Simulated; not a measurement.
# Ca2Ge: the cost of one run

Computed with an electronic-structure code (DFT PBE, scalar-relativistic, plane waves, PAW, unless a step's input says otherwise).

**1. Starting point**

It takes space group Fm-3m (No. 225, cubic). Conventional cell: a = 7.187 Å, b = 7.187 Å, c = 7.187 Å, α = 90.00°, β = 90.00°, γ = 90.00°. Ca (site symmetry -43m) has 4 Ge at 3.11 Å as nearest neighbours. Ge (site symmetry m-3m) has 8 Ca at 3.11 Å as nearest neighbours.

As a file:

```xyz
3
Lattice="0.0000 3.5937 3.5937 3.5937 0.0000 3.5937 3.5937 3.5937 0.0000" Properties=species:S:1:pos:R:3 pbc="T T T"
Ca    5.3906    5.3906    5.3906
Ca    1.7969    1.7969    1.7969
Ge    0.0000    0.0000    0.0000
```

The structure comes from the Materials Project (structure only).

**2. Another functional, on a distorted cell: PBEsol**

What differs from the listed cell: strain xx, yy, zz, yz, xz, xy = +0.3, +0.3, +0.3, +0.0, +0.0, +0.0 %.

Input file input.yaml:

```yaml
crystal:
  lattice:
    - [0.0, 3.6061036134, 3.6061036134]
    - [3.6061036134, 0.0, 3.6061036134]
    - [3.6061036134, 3.6061036134, 0.0]
  atoms:
    - { symbol: Ca, position: [0.75, 0.75, 0.75] }
    - { symbol: Ca, position: [0.25, 0.25, 0.25] }
    - { symbol: Ge, position: [0.0, 0.0, 0.0] }
basis:
  ecutwfc: 420
kpoints:
  mp_grid: { grid: [8, 8, 8] }
hamiltonian:
  xc: pbesol
scf:
  occupations: { method: gaussian, width: 0.05 }
output:
  forces: true
  stress: true
  eigenvalues: true
```

Launch:

```console
$ dft run input.yaml --threads 1 --pin off --max-ram 1331MiB --backend cpu --events-out ev --progress --plain --runs-dir out
```

**Question.** How long does this run take on 1 thread of an Arm CPU, shared host, and how much memory does it need?

About 6.3 s, with a peak of 0.35 GiB.
